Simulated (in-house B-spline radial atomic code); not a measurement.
# Hg: excited configurations

How much energy does it take to promote electrons of Hg to other shells? Each configuration is solved by itself and compared with the reference.

The numbers are computed with in-house B-spline radial atomic code version 1 (non-relativistic TPSS, spin-polarised, spherical fractional occupations, point nucleus, basis-set limit), except any that are marked as measured or tabulated.

### Step 1. Starting point

| Quantity | Value |
| --- | --- |
| element | mercury (Z = 80) |
| charge | 0 |
| electrons | 80 |
| configuration | [Xe] 4f14 5d10 6s2 |
| Hamiltonian | non-relativistic |
| nucleus | point |

Outer shells as boxes (Hund's rule):

[Xe] 4f14 5d10 6s2
```
[Xe] core
4f [↑↓][↑↓][↑↓][↑↓][↑↓][↑↓][↑↓]
5d [↑↓][↑↓][↑↓][↑↓][↑↓]
6s [↑↓]
```

Where spins are not typed, each open shell is filled with up spins first.

The run's settings:

```ini
Z = 80
electrons = 80.0
configuration = [Xe] 4f14 5d10 6s2
hamiltonian = nr
method = tpss,tpss
spin_polarised = True
```

The reference is known from an earlier run: -18412.446209 hartree in all. Up to eight levels, counted from the top:

```tsv
orbital	occupation	energy (eV)	<r> (bohr)
5s down	1	-93.568	1.002
5s up	1	-93.568	1.002
5p down	3	-61.786	1.086
5p up	3	-61.786	1.086
5d down	5	-12.198	1.457
5d up	5	-12.198	1.457
6s down	1	-5.189	3.106
6s up	1	-5.189	3.106
```

### Step 2. [Kr] 4d10 4f14 5s2 5p5 5d10 6s2 7s1

The run's settings:

```ini
Z = 80
electrons = 80.0
configuration = [Kr] 4d10 4f14 5s2 5p5 5d10 6s2 7s1
hamiltonian = nr
method = tpss,tpss
spin_polarised = True
```

Main fields of the result record, rounded:

```text
{
  "status": "converged",
  "iterations": 10,
  "energy [hartree]": {"total": -18410.0371325, "kinetic": 18405.6514604, "nuclear": -43810.1735843, "coulomb": 7342.49856819, "xc": -348.013576876},
  "orbitals [hartree, bohr; first row names the columns]": [
    ["name", "occ", "eps", "<r>"],
    ["1s up", 1.0, -2759.068, 0.018918],
    ["1s down", 1.0, -2759.0632, 0.018918],
    ["2s up", 1.0, -462.1858, 0.079641],
    ["2s down", 1.0, -462.18365, 0.079641],
    ["2p up", 3.0, -444.46654, 0.067303],
    ["2p down", 3.0, -444.46255, 0.067303],
    ["3s up", 1.0, -109.18663, 0.20071],
    ["3s down", 1.0, -109.18411, 0.20071],
    ["3p up", 3.0, -100.82511, 0.1912],
    ["3p down", 3.0, -100.82157, 0.1912],
    ["3d up", 5.0, -85.278599, 0.16692],
    ["3d down", 5.0, -85.274759, 0.16692],
    ["4s up", 1.0, -23.77693, 0.44082],
    ["4s down", 1.0, -23.772253, 0.44082],
    ["4p up", 3.0, -20.142137, 0.44457],
    ["4p down", 3.0, -20.136772, 0.44455],
    ["4d up", 5.0, -13.469771, 0.45143],
    ["4d down", 5.0, -13.463258, 0.45132],
    ["4f up", 7.0, -4.5155822, 0.47119],
    ["4f down", 7.0, -4.5064584, 0.47069],
    ["5s up", 1.0, -3.8370268, 0.99599],
    ["5s down", 1.0, -3.7958095, 0.9969],
    ["5p up", 3.0, -2.6572729, 1.0746],
    ["5p down", 2.0, -2.6186445, 1.0768],
    ["5d up", 5.0, -0.78649855, 1.3807],
    ["5d down", 5.0, -0.75922429, 1.3922],
    ["6s up", 1.0, -0.36568375, 2.719],
    ["6s down", 1.0, -0.363025, 2.746],
    ["7s up", 1.0, -0.061374517, 8.0543]
  ],
  "sum_r [bohr^k]": {"-1": 547.6272, "1": 53.22888, "2": 128.2026},
  "energy_minus_base [hartree]": 2.40907641
}
```

Run time: 0.28 s. Hardware: 1 thread, shared host.

energy_minus_base is the energy less that of the reference run. Meta-GGA runs start from a PBE run whose iterations are not counted.

### Step 3. Run with [Xe] 4f14 5d9 6s2 6d1

The run's settings:

```ini
Z = 80
electrons = 80.0
configuration = [Xe] 4f14 5d9 6s2 6d1
hamiltonian = nr
method = tpss,tpss
spin_polarised = True
```

Results of the run:

```text
{
  "status": "converged",
  "iterations": 11,
  "energy [hartree]": {"total": -18411.8557499, "kinetic": 18407.4679676, "nuclear": -43817.8231909, "coulomb": 7346.6366258, "xc": -348.137152412},
  "orbitals [hartree, bohr; first row names the columns]": [
    ["name", "occ", "eps", "<r>"],
    ["1s up", 1.0, -2758.9751, 0.018918],
    ["1s down", 1.0, -2758.9752, 0.018918],
    ["2s up", 1.0, -462.11928, 0.079642],
    ["2s down", 1.0, -462.11582, 0.079642],
    ["2p up", 3.0, -444.39645, 0.067304],
    ["2p down", 3.0, -444.39391, 0.067303],
    ["3s up", 1.0, -109.12188, 0.20071],
    ["3s down", 1.0, -109.12091, 0.20071],
    ["3p up", 3.0, -100.75966, 0.1912],
    ["3p down", 3.0, -100.75849, 0.1912],
    ["3d up", 5.0, -85.21436, 0.16692],
    ["3d down", 5.0, -85.211892, 0.16692],
    ["4s up", 1.0, -23.712623, 0.44084],
    ["4s down", 1.0, -23.710593, 0.44086],
    ["4p up", 3.0, -20.077782, 0.4446],
    ["4p down", 3.0, -20.075465, 0.44461],
    ["4d up", 5.0, -13.405979, 0.45149],
    ["4d down", 5.0, -13.402822, 0.45146],
    ["5s up", 1.0, -3.801249, 0.9995],
    ["5s down", 1.0, -3.7766707, 0.99864],
    ["5p up", 3.0, -2.6279534, 1.0799],
    ["5p down", 3.0, -2.6015845, 1.0793],
    ["4f up", 7.0, -4.4529285, 0.47155],
    ["4f down", 7.0, -4.4483961, 0.47126],
    ["5d up", 5.0, -0.77589656, 1.3982],
    ["5d down", 4.0, -0.7495719, 1.4033],
    ["6s up", 1.0, -0.3850438, 2.7316],
    ["6s down", 1.0, -0.37489631, 2.7596],
    ["6d up", 1.0, -0.02879744, 9.6943]
  ],
  "sum_r [bohr^k]": {"-1": 547.7228, "1": 54.74784, "2": 162.5734},
  "energy_minus_base [hartree]": 0.590459007
}
```

Run time: 0.6 s. Hardware: 1 thread, shared host.

### Step 4. [Xe] 4f14 5d10 6s1 7s1

The run's settings:

```ini
Z = 80
electrons = 80.0
configuration = [Xe] 4f14 5d10 6s1 7s1
hamiltonian = nr
method = tpss,tpss
spin_polarised = True
```

Results of the run:

```text
{
  "status": "converged",
  "iterations": 9,
  "energy [hartree]": {"total": -18412.2390702, "kinetic": 18407.8419734, "nuclear": -43833.3151294, "coulomb": 7361.687906, "xc": -348.453820239},
  "orbitals [hartree, bohr; first row names the columns]": [
    ["name", "occ", "eps", "<r>"],
    ["1s up", 1.0, -2758.777, 0.018918],
    ["1s down", 1.0, -2758.7764, 0.018918],
    ["2s up", 1.0, -461.91469, 0.079642],
    ["2s down", 1.0, -461.9146, 0.079642],
    ["2p up", 3.0, -444.19242, 0.067303],
    ["2p down", 3.0, -444.19224, 0.067303],
    ["3s up", 1.0, -108.92104, 0.20071],
    ["3s down", 1.0, -108.92075, 0.20071],
    ["3p up", 3.0, -100.55864, 0.1912],
    ["3p down", 3.0, -100.55835, 0.1912],
    ["3d up", 5.0, -85.012017, 0.16692],
    ["3d down", 5.0, -85.011867, 0.16692],
    ["4s up", 1.0, -23.513187, 0.44086],
    ["4s down", 1.0, -23.51277, 0.44085],
    ["4p up", 3.0, -19.878202, 0.44462],
    ["4p down", 3.0, -19.877743, 0.44461],
    ["4d up", 5.0, -13.205918, 0.45149],
    ["4d down", 5.0, -13.205394, 0.45148],
    ["5s up", 1.0, -3.6058539, 1.0029],
    ["5s down", 1.0, -3.6049854, 1.0025],
    ["5p up", 3.0, -2.4387593, 1.0869],
    ["5p down", 3.0, -2.4371427, 1.0854],
    ["4f up", 7.0, -4.2526535, 0.47158],
    ["4f down", 7.0, -4.2519899, 0.47156],
    ["5d up", 5.0, -0.61782653, 1.4479],
    ["5d down", 5.0, -0.60819262, 1.4322],
    ["6s up", 1.0, -0.32544201, 2.8574],
    ["7s up", 1.0, -0.058170552, 8.3531]
  ],
  "sum_r [bohr^k]": {"-1": 547.9164, "1": 52.61859, "2": 129.582},
  "energy_minus_base [hartree]": 0.207138723
}
```

It took 0.31 s on 1 thread, shared host.

Radial density 4πr²n(r) and radial functions P(r) = rR(r):

```tsv
r (bohr)	4πr²n	6s up	7s up
0.00234	17.40	0.0299	0.0088
0.00384	36.89	0.0431	0.0126
0.00631	67.32	0.0564	0.0166
0.0104	96.85	0.0609	0.0179
0.0170	101.1	0.0395	0.0116
0.0280	96.26	-0.0232	-0.0068
0.0460	133.8	-0.0938	-0.0275
0.0755	132.7	-0.0548	-0.0161
0.124	127.8	0.1139	0.0334
0.204	105.4	0.0568	0.0166
0.335	87.81	-0.2023	-0.0593
0.550	53.15	0.0863	0.0260
0.904	22.19	0.2884	0.0824
1.49	10.33	-0.3055	-0.0951
2.44	1.886	-0.6812	-0.1618
4.01	0.2087	-0.3896	0.0815
6.59	0.1565	-0.0809	0.3869
10.8	0.07719	-0.0033	0.2778
17.8	0.001978	0.0000	0.0445
29.2	1.134e-06	0.0000	0.0011
```

Clear maxima of the radial density (full grid of the record): 0.013, 0.059, 0.16, 0.34, 8.4 bohr.

### Step 5. Configuration [Xe] 4f14 5d10 6s1 7d1

The run's settings:

```ini
Z = 80
electrons = 80.0
configuration = [Xe] 4f14 5d10 6s1 7d1
hamiltonian = nr
method = tpss,tpss
spin_polarised = True
```

Results of the run:

```text
{
  "status": "converged",
  "iterations": 12,
  "energy [hartree]": {"total": -18412.1826965, "kinetic": 18407.7880258, "nuclear": -43828.118196, "coulomb": 7356.56604762, "xc": -348.418573934},
  "orbitals [hartree, bohr; first row names the columns]": [
    ["name", "occ", "eps", "<r>"],
    ["1s up", 1.0, -2758.8416, 0.018918],
    ["1s down", 1.0, -2758.8411, 0.018918],
    ["2s up", 1.0, -461.97917, 0.079642],
    ["2s down", 1.0, -461.97909, 0.079642],
    ["2p up", 3.0, -444.2569, 0.067303],
    ["2p down", 3.0, -444.25674, 0.067303],
    ["3s up", 1.0, -108.98552, 0.20071],
    ["3s down", 1.0, -108.98526, 0.20071],
    ["3p up", 3.0, -100.62313, 0.1912],
    ["3p down", 3.0, -100.62286, 0.1912],
    ["3d up", 5.0, -85.0765, 0.16692],
    ["3d down", 5.0, -85.076361, 0.16692],
    ["4s up", 1.0, -23.577675, 0.44085],
    ["4s down", 1.0, -23.577291, 0.44085],
    ["4p up", 3.0, -19.942686, 0.44461],
    ["4p down", 3.0, -19.942263, 0.44461],
    ["4d up", 5.0, -13.270392, 0.45149],
    ["4d down", 5.0, -13.269909, 0.45148],
    ["5s up", 1.0, -3.6703242, 1.0029],
    ["5s down", 1.0, -3.6695047, 1.0025],
    ["5p up", 3.0, -2.50321, 1.0868],
    ["5p down", 3.0, -2.5016866, 1.0854],
    ["4f up", 7.0, -4.3171142, 0.47158],
    ["4f down", 7.0, -4.3165021, 0.47156],
    ["5d up", 5.0, -0.68176749, 1.447],
    ["5d down", 5.0, -0.67257423, 1.4312],
    ["6s up", 1.0, -0.3880389, 2.8498],
    ["7d up", 1.0, -0.021717625, 18.432]
  ],
  "sum_r [bohr^k]": {"-1": 547.8515, "1": 62.67979, "2": 437.1206},
  "energy_minus_base [hartree]": 0.263512398
}
```

Run time: 0.63 s. Hardware: 1 thread, shared host.

### Step 6. Configuration 1s2 2s2 2p6 3s2 3p6 3d10 4s2 4p6 4d5,4 4f14 5s2 5p6 5d10 6s2 6d0,1

In configurations, two counts after a shell (as in p1,2) give the electrons with spin up and with spin down.

The run's settings:

```ini
Z = 80
electrons = 80.0
configuration = 1s2 2s2 2p6 3s2 3p6 3d10 4s2 4p6 4d5,4 4f14 5s2 5p6 5d10 6s2 6d0,1
hamiltonian = nr
method = tpss,tpss
spin_polarised = True
```

Results of the run:

```text
{
  "status": "converged",
  "iterations": 11,
  "energy [hartree]": {"total": -18399.0023509, "kinetic": 18394.6225343, "nuclear": -43756.3225614, "coulomb": 7309.75464213, "xc": -347.056965948},
  "orbitals [hartree, bohr; first row names the columns]": [
    ["name", "occ", "eps", "<r>"],
    ["1s up", 1.0, -2759.7554, 0.018918],
    ["1s down", 1.0, -2759.7555, 0.018918],
    ["2s up", 1.0, -462.89505, 0.079637],
    ["2s down", 1.0, -462.86244, 0.079635],
    ["2p up", 3.0, -445.1804, 0.0673],
    ["2p down", 3.0, -445.15629, 0.067298],
    ["3s up", 1.0, -109.77532, 0.20068],
    ["3s down", 1.0, -109.76517, 0.20066],
    ["3p up", 3.0, -101.41948, 0.19116],
    ["3p down", 3.0, -101.40693, 0.19114],
    ["3d up", 5.0, -85.898913, 0.16685],
    ["3d down", 5.0, -85.873722, 0.16685],
    ["4s up", 1.0, -24.245955, 0.43935],
    ["4s down", 1.0, -24.185107, 0.43948],
    ["4p up", 3.0, -20.607268, 0.44277],
    ["4p down", 3.0, -20.546817, 0.44295],
    ["4d up", 5.0, -13.929143, 0.44859],
    ["4d down", 4.0, -13.869791, 0.44888],
    ["4f up", 7.0, -4.9516882, 0.46352],
    ["4f down", 7.0, -4.9035079, 0.46411],
    ["5s up", 1.0, -3.9224623, 0.98559],
    ["5s down", 1.0, -3.914377, 0.98655],
    ["5p up", 3.0, -2.7253247, 1.0618],
    ["5p down", 3.0, -2.7188465, 1.0629],
    ["5d up", 5.0, -0.81992914, 1.3589],
    ["5d down", 5.0, -0.81667506, 1.3617],
    ["6s up", 1.0, -0.38311584, 2.7198],
    ["6s down", 1.0, -0.38435972, 2.7173],
    ["6d down", 1.0, -0.028775492, 9.6853]
  ],
  "sum_r [bohr^k]": {"-1": 546.954, "1": 54.95711, "2": 162.3232},
  "energy_minus_base [hartree]": 13.443858
}
```

Wall time 0.58 s (1 thread, shared host).

### Step 7. All configurations in order

| net move | configuration | 2|M_S|+1 | energy above the reference (eV) | largest <r> (bohr) |
| --- | --- | --- | --- | --- |
| 6s → 7s | [Xe] 4f14 5d10 6s1 7s1 | 3 | 5.637 | 8.35 |
| 6s → 7d | [Xe] 4f14 5d10 6s1 7d1 | 3 | 7.171 | 18.4 |
| 5d → 6d | [Xe] 4f14 5d9 6s2 6d1 | 3 | 16.067 | 9.69 |
| 5p → 7s | [Kr] 4d10 4f14 5s2 5p5 5d10 6s2 7s1 | 3 | 65.554 | 8.05 |
| 4d → 6d, spins typed | 1s2 2s2 2p6 3s2 3p6 3d10 4s2 4p6 4d5,4 4f14 5s2 5p6 5d10 6s2 6d0,1 | 1 | 365.83 | 9.69 |

**Reading.** The lowest of them is 6s → 7s at 5.637 eV and the highest 4d → 6d, spins typed at 365.83 eV. 3 of them lie more than 60 % above minus the reference's highest level (5.189 eV), in the range where a state can decay by emitting an electron. The reference has 2|M_S|+1 = 1; 4 of the configurations differ from it in spin. These are spherical averages at the typed spins, not spectroscopic levels.
